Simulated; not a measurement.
**CH3Cl3OSi: molecular dynamics**

Purpose: to follow the molecule's vibrations and see whether its bonds hold. The start is relaxed first. Runs: 100 steps of 0.5 fs under a Langevin thermostat, set from 1000 K to 2000 K by a schedule; 100 steps of 0.25 fs at constant energy (fourth-order Milne integrator), with velocities drawn for 300 K; 100 steps of 0.5 fs under a Langevin thermostat at 1000 K. SMILES of the start: CO[Si](Cl)(Cl)Cl.

Program: an electronic-structure code. Level of theory: RKS LDA/6-31G. These are calculated values, not measurements.

### Step 1. Starting point

Bond lengths: Si1–Cl2 2.130 Å, Si1–Cl3 2.130 Å, Si1–Cl4 2.128 Å, Si1–O5 1.679 Å, O5–C6 1.420 Å, C6–H7 1.110 Å, C6–H8 1.110 Å, C6–H9 1.110 Å. Angles: Cl2–Si1–Cl3 109.4°, Cl2–Si1–Cl4 109.5°, Cl2–Si1–O5 109.5°, Cl3–Si1–Cl4 109.5°, Cl3–Si1–O5 109.5°, Cl4–Si1–O5 109.5°, Si1–O5–C6 125.0°, O5–C6–H7 109.5°, O5–C6–H8 109.5°, O5–C6–H9 109.5°, H7–C6–H8 109.4°, H7–C6–H9 109.4°, H8–C6–H9 109.4°.

Structure file:

```xyz
9

Si    0.0000    0.0000    0.0000
Cl    0.0000    0.0000    2.1300
Cl    2.0086    0.0000   -0.7093
Cl   -1.0032    1.7381   -0.7093
O    -0.7913   -1.3709   -0.5594
C    -1.5365   -2.2685    0.2501
H    -1.2251   -2.1576    1.3097
H    -2.6187   -2.0400    0.1571
H    -1.3490   -3.3106   -0.0830
```

### Step 2. Preparing the start

Input file input.yaml:

```yaml
crystal:
  periodic: [false, false, false]
  atoms:
    - { symbol: Si, position_ang: [0.0, 0.0, 0.0] }
    - { symbol: Cl, position_ang: [0.0, 0.0, 2.13] }
    - { symbol: Cl, position_ang: [2.0086, 0.0, -0.7093] }
    - { symbol: Cl, position_ang: [-1.0032, 1.7381, -0.7093] }
    - { symbol: O, position_ang: [-0.7913, -1.3709, -0.5594] }
    - { symbol: C, position_ang: [-1.5365, -2.2685, 0.2501] }
    - { symbol: H, position_ang: [-1.2251, -2.1576, 1.3097] }
    - { symbol: H, position_ang: [-2.6187, -2.04, 0.1571] }
    - { symbol: H, position_ang: [-1.349, -3.3106, -0.083] }
basis:
  gaussian: { orbitals: "6-31G" }
hamiltonian:
  xc: lda
relax:
  f_tol: 0.02
  max_steps: 40
output:
  orbitals: {}
```

Started as:

```
$ dft run input.yaml --threads 1 --pin off --max-ram 2048MiB --backend cpu --events-out ev --progress --plain --runs-dir out
```

Log, cut to the lines that bear on the results:

```text
Warning: RAYON_NUM_THREADS=1 ignored (pool sized by the plan → 1); use --threads N
[...]
Functional definition: SPW92
[...]
934 factors; integrals over basis functions are off by at most 1.6e-4 eV
[...]
mean field -48399.41262221 eV, -1778.6456075661 hartree, gradient 1.4e-5 eV, S^2 0.000000; 0 other end points of the search recorded, 0 dependent functions left out
[...]
reference -48399.41265307 eV, -1778.6456087001 hartree; 41, 41 occupied and 35, 35 virtual orbitals, 934 factors
relax step   1: F+E_penalty+E_count = -48399.41262221 eV  Δ(F+E_penalty+E_count) = +0.000e0 eV  max|allowed force component| = 5.868e-1 eV/Å  Δτ_max = 0.0000 Å  (26 SCF iters, accepted)
[...]
relax step   3: F+E_penalty+E_count = -48399.46523054 eV  Δ(F+E_penalty+E_count) = -6.669e-3 eV  max|allowed force component| = 1.058e-1 eV/Å  Δτ_max = 0.0316 Å  (28 SCF iters, accepted)
[...]
relax step   5: F+E_penalty+E_count = -48399.48041440 eV  Δ(F+E_penalty+E_count) = -1.146e-2 eV  max|allowed force component| = 6.141e-2 eV/Å  Δτ_max = 0.1470 Å  (27 SCF iters, accepted)
[...]
relax step   7: F+E_penalty+E_count = -48399.49281909 eV  Δ(F+E_penalty+E_count) = -1.225e-2 eV  max|allowed force component| = 6.396e-2 eV/Å  Δτ_max = 0.0800 Å  (27 SCF iters, accepted)
[...]
relax step   9: F+E_penalty+E_count = -48399.49467346 eV  Δ(F+E_penalty+E_count) = -4.519e-4 eV  max|allowed force component| = 5.342e-2 eV/Å  Δτ_max = 0.0672 Å  (27 SCF iters, accepted)
[...]
relax step  10: F+E_penalty+E_count = -48399.49435196 eV  Δ(F+E_penalty+E_count) = +3.215e-4 eV  max|allowed force component| = 3.747e-2 eV/Å  Δτ_max = 0.0351 Å  (26 SCF iters, rejected (line search))
[...]
relax step  11: F+E_penalty+E_count = -48399.49491579 eV  Δ(F+E_penalty+E_count) = -2.423e-4 eV  max|allowed force component| = 9.394e-3 eV/Å  Δτ_max = 0.0115 Å  (27 SCF iters, accepted)
934 factors; integrals over basis functions are off by at most 1.6e-4 eV
[...]
mean field -48399.49491579 eV, -1778.6486317994 hartree, gradient 1.8e-5 eV, S^2 0.000000; 1 other end points of the search recorded, 0 dependent functions left out
[...]
reference -48399.49494681 eV, -1778.6486329393 hartree; 41, 41 occupied and 35, 35 virtual orbitals, 934 factors
Total energy: -48399.49494681 eV, -1778.6486329393 hartree
Atom 0 at     0.116425    -0.057068     0.088456 Å, force    -0.000719    -0.009394    -0.008397 eV/Å
Atom 1 at     0.313935     0.228902     2.210433 Å, force     0.001609     0.000834     0.001494 eV/Å
Atom 2 at     1.980837     0.221462    -0.884519 Å, force    -0.000889     0.001007     0.002508 eV/Å
Atom 3 at    -1.330147     1.362173    -0.629643 Å, force    -0.001452     0.001785     0.000922 eV/Å
Atom 4 at    -0.366280    -1.637266    -0.259938 Å, force     0.004776     0.007968     0.004154 eV/Å
Atom 5 at    -1.581680    -2.253852     0.229654 Å, force    -0.004084    -0.008292    -0.002400 eV/Å
Atom 6 at    -1.587235    -2.288923     1.335718 Å, force     0.001434     0.000276     0.002880 eV/Å
Atom 7 at    -2.473449    -1.707024    -0.131310 Å, force    -0.000460     0.001675    -0.002542 eV/Å
Atom 8 at    -1.587607    -3.277903    -0.172952 Å, force    -0.000215     0.004140     0.001382 eV/Å
Dipole moment:    -0.427156    -0.393522     0.100795 e Å
```

Wall time 48 s (1 thread of Arm Neoverse V1, shared host); peak memory 0.17 GiB.

Relaxation path:

```tsv
step	energy from step 1 (eV)	largest force component (eV/Å)
1	0.0000	0.5868
2	-0.0459	0.3054
3	-0.0526	0.1058
4	-0.0563	0.1103
5	-0.0678	0.0614
6	-0.0679	0.3780
7	-0.0802	0.0640
8	-0.0816	0.0083
9	-0.0821	0.0534
10x	-0.0817	0.0375
11	-0.0823	0.0094
```

Step 1 is the start. 1 step was tried and not accepted (marked x).

After: Bond lengths: Si1–Cl2 2.150 Å, Si1–Cl3 2.121 Å, Si1–Cl4 2.150 Å, Si1–O5 1.689 Å, O5–C6 1.448 Å, C6–H7 1.107 Å, C6–H8 1.107 Å, C6–H9 1.100 Å. Angles: Cl2–Si1–Cl3 110.8°, Cl2–Si1–Cl4 107.7°, Cl2–Si1–O5 110.8°, Cl3–Si1–Cl4 110.6°, Cl3–Si1–O5 106.2°, Cl4–Si1–O5 110.9°, Si1–O5–C6 124.7°, O5–C6–H7 110.8°, O5–C6–H8 110.8°, O5–C6–H9 106.1°, H7–C6–H8 109.7°, H7–C6–H9 109.6°, H8–C6–H9 109.6°.

### Step 3. Run 1

100 steps of 0.5 fs under a Langevin thermostat, set from 1000 K to 2000 K by a schedule, from the relaxed start.

Input file input.yaml:

```yaml
crystal:
  periodic: [false, false, false]
  atoms:
    - { symbol: Si, position_ang: [0.116425, -0.057068, 0.088456] }
    - { symbol: Cl, position_ang: [0.313935, 0.228902, 2.210433] }
    - { symbol: Cl, position_ang: [1.980837, 0.221462, -0.884519] }
    - { symbol: Cl, position_ang: [-1.330147, 1.362173, -0.629643] }
    - { symbol: O, position_ang: [-0.36628, -1.637266, -0.259938] }
    - { symbol: C, position_ang: [-1.58168, -2.253852, 0.229654] }
    - { symbol: H, position_ang: [-1.587235, -2.288923, 1.335718] }
    - { symbol: H, position_ang: [-2.473449, -1.707024, -0.13131] }
    - { symbol: H, position_ang: [-1.587607, -3.277903, -0.172952] }
basis:
  gaussian: { orbitals: "6-31G" }
hamiltonian:
  xc: lda
md:
  timestep: 0.5
  n_steps: 100
  ensemble: nvt_langevin
  temperature: 1000.0
  initial_velocities: maxwell_boltzmann
  seed: 593567
  friction: 0.05
  temperature_schedule:
    - { n_steps: 25, end_temperature: 1000.0 }
    - { n_steps: 75, end_temperature: 2000.0 }
```

Started as:

```
$ dft run input.yaml --threads 1 --pin off --max-ram 2048MiB --backend cpu --events-out ev --progress --plain --runs-dir out
```

Log, cut to the lines that bear on the results:

```text
Warning: RAYON_NUM_THREADS=1 ignored (pool sized by the plan → 1); use --threads N
[...]
[... 1 set-up line as earlier in the session ...]
[...]
935 factors; integrals over basis functions are off by at most 1.6e-4 eV
[...]
mean field -48399.49493622 eV, -1778.6486325502 hartree, gradient 5.5e-5 eV, S^2 0.000000; 0 other end points of the search recorded, 0 dependent functions left out
[...]
reference -48399.49496686 eV, -1778.6486336763 hartree; 41, 41 occupied and 35, 35 virtual orbitals, 935 factors
md step     0: t =     0.00 fs  T =   888.9 K (target 1000.0 K)  F+E_penalty+E_count = -48399.49493622 eV  E_kin = 1.034080 eV  (25 SCF iters)
[...]
md step    12: t =     6.00 fs  T =   630.3 K (target 1000.0 K)  F+E_penalty+E_count = -48399.15838359 eV  E_kin = 0.733263 eV  (27 SCF iters)
[...]
md step    24: t =    12.00 fs  T =   431.2 K (target 1000.0 K)  F+E_penalty+E_count = -48399.04726160 eV  E_kin = 0.501659 eV  (27 SCF iters)
[...]
md step    36: t =    18.00 fs  T =   912.0 K (target 1140.0 K)  F+E_penalty+E_count = -48399.11741201 eV  E_kin = 1.061021 eV  (27 SCF iters)
[...]
md step    47: t =    23.50 fs  T =  1080.9 K (target 1286.7 K)  F+E_penalty+E_count = -48398.87308655 eV  E_kin = 1.257507 eV  (27 SCF iters)
md step    48: t =    24.00 fs  T =   944.8 K (target 1300.0 K)  F+E_penalty+E_count = -48398.77907606 eV  E_kin = 1.099174 eV  (27 SCF iters)
```

### Step 4. More of the same log: dynamics from the start

The log, continued, cut to the lines that bear on the results:

```text
md step    49: t =    24.50 fs  T =   819.8 K (target 1313.3 K)  F+E_penalty+E_count = -48398.68329951 eV  E_kin = 0.953722 eV  (27 SCF iters)
[...]
md step    62: t =    31.00 fs  T =  1125.7 K (target 1486.7 K)  F+E_penalty+E_count = -48398.86282212 eV  E_kin = 1.309576 eV  (28 SCF iters)
[...]
md step    75: t =    37.50 fs  T =   703.1 K (target 1660.0 K)  F+E_penalty+E_count = -48397.83577554 eV  E_kin = 0.817953 eV  (28 SCF iters)
[...]
md step    88: t =    44.00 fs  T =  1001.5 K (target 1833.3 K)  F+E_penalty+E_count = -48398.27474567 eV  E_kin = 1.165044 eV  (28 SCF iters)
[...]
md step    99: t =    49.50 fs  T =  1301.1 K (target 1980.0 K)  F+E_penalty+E_count = -48398.16364047 eV  E_kin = 1.513679 eV  (30 SCF iters)
[...]
md step   100: t =    50.00 fs  T =  1297.5 K (target 1993.3 K)  F+E_penalty+E_count = -48398.10324950 eV  E_kin = 1.509425 eV  (28 SCF iters)
Total energy: -48398.10328062 eV, -1778.5974901501 hartree
Atom 0 at    -0.086143     0.030176     0.118456 Å, force     2.302188    -1.879935    -0.902194 eV/Å
Atom 1 at     0.319751     0.266958     2.221165 Å, force    -0.329634     0.057214    -0.127487 eV/Å
Atom 2 at     2.178975     0.203318    -0.764019 Å, force    -2.423033    -0.146583     0.690466 eV/Å
Atom 3 at    -1.411667     1.435129    -0.745397 Å, force    -0.131779     0.307123    -0.040495 eV/Å
Atom 4 at    -0.619619    -1.615568    -0.287699 Å, force     1.414175     1.249562     0.423744 eV/Å
Atom 5 at    -1.750248    -2.211456     0.327196 Å, force     0.086129    -2.692215     2.900139 eV/Å
Atom 6 at    -1.690608    -2.348989     1.554900 Å, force    -0.516499     1.764160    -2.398276 eV/Å
Atom 7 at    -2.605914    -1.848966    -0.220791 Å, force    -1.245468     0.545124     0.655231 eV/Å
Atom 8 at    -1.820369    -3.349592     0.249377 Å, force     0.843919     0.795549    -1.201128 eV/Å
Dipole moment:    -0.713650    -0.293661     0.231937 e Å
```

It took 6.1 min on 1 thread of Arm Neoverse V1, shared host; peak memory 0.12 GiB.

### Step 5. The trajectory

The trajectory, every 6 steps (energies from step 0):

```tsv
time (fs)	T (K)	potential energy change (meV/atom)
0.0	889	0.0
3.0	718	30.9
6.0	630	37.4
9.0	378	59.9
12.0	431	49.7
15.0	553	55.1
18.0	912	41.9
21.0	1303	46.0
24.0	945	79.5
27.0	1015	96.1
30.0	1276	65.3
33.0	1226	100.1
36.0	779	170.4
39.0	584	192.7
42.0	844	145.1
45.0	1180	126.8
48.0	1472	124.9
50.0	1297	154.6
```

time (fs), T (K) and a bar:
```
      0.0        889 #############
      2.0        743 #########
      4.5        653 #######
      6.5        534 ###
      8.5        420 
     11.0        458 #
     13.0        470 #
     15.0        553 ####
     17.5        829 ############
     19.5       1142 #####################
     21.5       1308 #########################
     24.0        945 ###############
     26.0        857 ############
     28.5       1126 ####################
     30.5       1113 ####################
     32.5       1347 ##########################
     35.0        911 ##############
     37.0        671 #######
     39.0        584 #####
     41.5        713 ########
     43.5       1226 #######################
     45.5       1149 #####################
     48.0       1472 ##############################
     50.0       1297 #########################
```

### Step 6. Frames from the trajectory

Extended XYZ, with forces in eV/Å:

```xyz
9
time_fs=6.0 T=630 dE=0.3366
Si    0.152   -0.114    0.055   -0.144    3.043    0.999
Cl    0.293    0.220    2.205    0.057   -0.131   -0.287
Cl    1.982    0.241   -0.874    0.563   -0.022   -0.302
Cl   -1.312    1.387   -0.624    0.374   -0.358    0.111
O    -0.428   -1.565   -0.259   -0.314   -2.934   -0.613
C    -1.601   -2.258    0.279    0.357    1.542   -1.074
H    -1.521   -2.147    1.365   -0.346   -0.611    0.396
H    -2.405   -1.599   -0.123   -0.522   -0.765    0.369
H    -1.611   -3.275   -0.154   -0.025    0.235    0.401
9
time_fs=12.5 T=467 dE=0.4465
Si    0.167   -0.127    0.038   -0.968    2.209    0.775
Cl    0.280    0.234    2.180    0.100   -0.217   -0.215
Cl    1.995    0.232   -0.865    0.714   -0.109   -0.418
Cl   -1.286    1.406   -0.630    0.474   -0.469    0.080
O    -0.496   -1.578   -0.259    2.030   -0.395   -1.788
C    -1.560   -2.230    0.293   -3.090    0.081    1.266
H    -1.478   -2.036    1.419   -0.508   -1.075   -0.779
H    -2.534   -1.690   -0.049    0.973   -0.826    0.436
H    -1.619   -3.301   -0.063    0.276    0.802    0.644
9
time_fs=19.0 T=1036 dE=0.4227
Si    0.125   -0.124    0.036   -0.011    0.879   -0.251
Cl    0.277    0.248    2.151    0.082   -0.206    0.059
Cl    2.045    0.214   -0.887   -0.537   -0.323    0.159
Cl   -1.275    1.398   -0.648    0.220   -0.211   -0.048
O    -0.539   -1.637   -0.296    3.030    2.046   -1.235
C    -1.569   -2.223    0.355   -3.130   -1.113   -1.737
H    -1.561   -2.154    1.388    0.400   -0.129    2.755
H    -2.563   -1.838    0.037    0.043    0.405   -0.070
H    -1.569   -3.220   -0.043   -0.097   -1.348    0.368
9
time_fs=25.0 T=726 dE=0.8834
Si    0.055   -0.071    0.062    1.043   -0.870   -1.697
Cl    0.278    0.249    2.108    0.102    0.008    1.040
Cl    2.079    0.209   -0.906   -1.456   -0.297    0.587
Cl   -1.292    1.399   -0.675   -0.196    0.243   -0.201
O    -0.542   -1.660   -0.358    0.641    0.783    1.459
C    -1.650   -2.244    0.388   -1.044   -2.320    1.200
H    -1.727   -2.446    1.621    0.698    1.870   -2.625
H    -2.569   -1.848   -0.099   -0.045    0.071    0.841
H    -1.646   -3.345    0.161    0.257    0.513   -0.604
9
time_fs=31.0 T=1126 dE=0.6321
Si   -0.005   -0.048    0.109    1.417   -1.800   -2.695
Cl    0.303    0.239    2.130    0.049    0.131    1.361
Cl    2.126    0.187   -0.886   -2.062   -0.262    0.842
Cl   -1.320    1.416   -0.703   -0.120    0.175   -0.040
O    -0.564   -1.683   -0.340   -0.104    0.980    0.988
C    -1.724   -2.297    0.377    0.567    0.184   -1.321
H    -1.657   -2.189    1.427    0.576    0.185    1.888
H    -2.648   -1.782    0.112   -0.442   -0.012   -0.621
H    -1.751   -3.385    0.166    0.119    0.419   -0.402
9
time_fs=37.5 T=703 dE=1.6592
Si   -0.047   -0.019    0.165    1.192   -2.500   -3.865
Cl    0.327    0.213    2.156    0.084    0.260    1.862
Cl    2.163    0.178   -0.866   -2.353   -0.206    0.982
Cl   -1.370    1.411   -0.740    0.093    0.053    0.208
O    -0.615   -1.698   -0.291    0.689    2.445   -0.279
C    -1.782   -2.346    0.357    2.092    2.840    2.962
H    -1.546   -1.930    1.510   -0.866   -2.581   -1.785
H    -2.738   -1.829    0.215   -0.366   -0.233   -1.004
H    -1.647   -3.372   -0.026   -0.565   -0.078    0.919
9
time_fs=44.0 T=1001 dE=1.2202
Si   -0.063    0.026    0.159    1.391   -2.507   -3.157
Cl    0.326    0.218    2.168    0.018    0.292    1.523
Cl    2.163    0.188   -0.829   -2.373   -0.138    0.888
Cl   -1.406    1.407   -0.757    0.031    0.216    0.142
O    -0.616   -1.654   -0.271    0.071    1.965    0.038
C    -1.769   -2.277    0.369   -1.050   -0.977   -3.106
H    -1.676   -2.124    1.363    0.229    0.219    4.088
H    -2.853   -2.032    0.107    1.179    0.759   -0.488
H    -1.735   -3.360    0.133    0.503    0.171    0.072
9
time_fs=50.0 T=1297 dE=1.3917
Si   -0.086    0.030    0.118    2.302   -1.880   -0.902
Cl    0.320    0.267    2.221   -0.330    0.057   -0.128
Cl    2.179    0.203   -0.764   -2.423   -0.147    0.691
Cl   -1.412    1.435   -0.745   -0.132    0.307   -0.041
O    -0.620   -1.616   -0.288    1.414    1.250    0.424
C    -1.750   -2.212    0.327    0.086   -2.692    2.900
H    -1.691   -2.349    1.555   -0.516    1.764   -2.398
H    -2.606   -1.849   -0.221   -1.246    0.545    0.655
H    -1.820   -3.350    0.249    0.844    0.795   -1.201
```

Reading of run 1. Under a schedule from 1000 to 2000 K over 50 fs, the atoms average 1357 K over the last tenth of the run. Such a rate, of order 10^16 K/s, is far beyond any furnace or quench, and the atoms lag the set-point. The bonding pattern survives the run.

### Step 7. Run 2

100 steps of 0.25 fs at constant energy (fourth-order milne integrator), with velocities drawn for 300 K, from the relaxed start.

input.yaml, as its differences from that of step 3:

```diff
@@ -17,11 +17,7 @@
 md:
-  timestep: 0.5
+  timestep: 0.25
   n_steps: 100
-  ensemble: nvt_langevin
-  temperature: 1000.0
+  ensemble: nve_milne
+  temperature: 300.0
   initial_velocities: maxwell_boltzmann
-  seed: 593567
-  friction: 0.05
-  temperature_schedule:
-    - { n_steps: 25, end_temperature: 1000.0 }
-    - { n_steps: 75, end_temperature: 2000.0 }
+  seed: 195410
```

Started as:

```
$ dft run input.yaml --threads 1 --pin off --max-ram 2048MiB --backend cpu --events-out ev --progress --plain --runs-dir out
```

Log, cut to the lines that bear on the results:

```text
Warning: RAYON_NUM_THREADS=1 ignored (pool sized by the plan → 1); use --threads N
[...]
[... 1 set-up line as earlier in the session ...]
[...]
935 factors; integrals over basis functions are off by at most 1.6e-4 eV
[...]
mean field -48399.49493622 eV, -1778.6486325502 hartree, gradient 5.5e-5 eV, S^2 0.000000; 0 other end points of the search recorded, 0 dependent functions left out
[...]
reference -48399.49496686 eV, -1778.6486336763 hartree; 41, 41 occupied and 35, 35 virtual orbitals, 935 factors
md step     0: t =     0.00 fs  T =   300.0 K  F+E_penalty+E_count = -48399.49493622 eV  E_kin = 0.271446 eV  conserved = -48399.22349023 eV  (25 SCF iters)
[...]
md step    12: t =     3.00 fs  T =   224.7 K  F+E_penalty+E_count = -48399.42683269 eV  E_kin = 0.203342 eV  conserved = -48399.22349020 eV  (22 SCF iters)
[...]
md step    24: t =     6.00 fs  T =   196.8 K  F+E_penalty+E_count = -48399.40159517 eV  E_kin = 0.178106 eV  conserved = -48399.22348901 eV  (22 SCF iters)
[...]
md step    36: t =     9.00 fs  T =   157.3 K  F+E_penalty+E_count = -48399.36581043 eV  E_kin = 0.142320 eV  conserved = -48399.22349045 eV  (22 SCF iters)
[...]
md step    48: t =    12.00 fs  T =   211.7 K  F+E_penalty+E_count = -48399.41504577 eV  E_kin = 0.191555 eV  conserved = -48399.22349057 eV  (22 SCF iters)
md step    49: t =    12.25 fs  T =   208.8 K  F+E_penalty+E_count = -48399.41245466 eV  E_kin = 0.188965 eV  conserved = -48399.22348921 eV  (23 SCF iters)
```

### Step 8. The log goes on: dynamics from the start

The log, continued, cut to the lines that bear on the results:

```text
md step    50: t =    12.50 fs  T =   205.5 K  F+E_penalty+E_count = -48399.40940662 eV  E_kin = 0.185917 eV  conserved = -48399.22348920 eV  (22 SCF iters)
[...]
md step    62: t =    15.50 fs  T =   215.6 K  F+E_penalty+E_count = -48399.41853194 eV  E_kin = 0.195042 eV  conserved = -48399.22348996 eV  (21 SCF iters)
[...]
md step    74: t =    18.50 fs  T =   155.3 K  F+E_penalty+E_count = -48399.36397638 eV  E_kin = 0.140487 eV  conserved = -48399.22348898 eV  (21 SCF iters)
[...]
md step    86: t =    21.50 fs  T =   149.6 K  F+E_penalty+E_count = -48399.35887526 eV  E_kin = 0.135387 eV  conserved = -48399.22348785 eV  (21 SCF iters)
[...]
md step    98: t =    24.50 fs  T =   118.4 K  F+E_penalty+E_count = -48399.33061589 eV  E_kin = 0.107127 eV  conserved = -48399.22348902 eV  (21 SCF iters)
[...]
Total energy: -48399.33537595 eV, -1778.6427688183 hartree
Atom 0 at     0.108910    -0.047099     0.120495 Å, force    -0.223637     0.082257    -0.468439 eV/Å
Atom 1 at     0.325150     0.153100     2.231670 Å, force    -0.080259     0.080949     0.192980 eV/Å
Atom 2 at     1.914477     0.255289    -0.877427 Å, force     0.750345     0.125099    -0.227684 eV/Å
Atom 3 at    -1.288653     1.358288    -0.706709 Å, force    -0.147125     0.098074     0.231970 eV/Å
Atom 4 at    -0.346412    -1.620414    -0.318761 Å, force    -1.131173    -0.107431     0.569903 eV/Å
Atom 5 at    -1.565393    -2.176515     0.335598 Å, force     1.804947    -1.752953     0.451396 eV/Å
Atom 6 at    -1.523480    -2.006620     1.440509 Å, force    -0.060223     0.010779    -0.347876 eV/Å
Atom 7 at    -2.502510    -1.833066    -0.069944 Å, force    -0.560673     0.567608    -0.585950 eV/Å
Atom 8 at    -1.442251    -3.288082     0.153484 Å, force    -0.352200     0.895617     0.183700 eV/Å
Dipole moment:    -0.421488    -0.362476     0.233545 e Å
```

Run time: 6 min. Hardware: 1 thread of Arm Neoverse V1, shared host; peak memory 0.12 GiB.

### Step 9. Frames and traces

One step in 6; energies are changes from step 0:

```tsv
time (fs)	T (K)	potential energy change (meV/atom)	total energy change (meV/atom)
0.0	300	0.0	0.00
1.5	268	3.2	0.00
3.0	225	7.6	0.00
4.5	215	8.5	0.00
6.0	197	10.4	0.00
7.5	156	14.5	0.00
9.0	157	14.3	0.00
10.5	202	9.9	0.00
12.0	212	8.9	0.00
13.5	195	10.6	0.00
15.0	208	9.2	0.00
16.5	217	8.3	0.00
18.0	173	12.7	0.00
19.5	134	16.6	0.00
21.0	145	15.5	0.00
22.5	144	15.7	0.00
24.0	120	18.1	0.00
25.0	124	17.7	0.00
```

time (fs), T (K) and a bar:
```
      0.0        300 ##############################
      1.0        284 ###########################
      2.2        243 ####################
      3.2        221 #################
      4.2        216 ################
      5.5        207 ###############
      6.5        183 ###########
      7.5        156 ######
      8.8        152 #####
      9.8        179 ##########
     10.8        207 ###############
     12.0        212 ###############
     13.0        199 #############
     14.2        197 #############
     15.2        212 ###############
     16.2        219 #################
     17.5        192 ############
     18.5        155 ######
     19.5        134 ##
     20.8        142 ####
     21.8        150 #####
     22.8        140 ###
     24.0        120 
     25.0        124 #
```

(Part 1 of 2 ends here.)
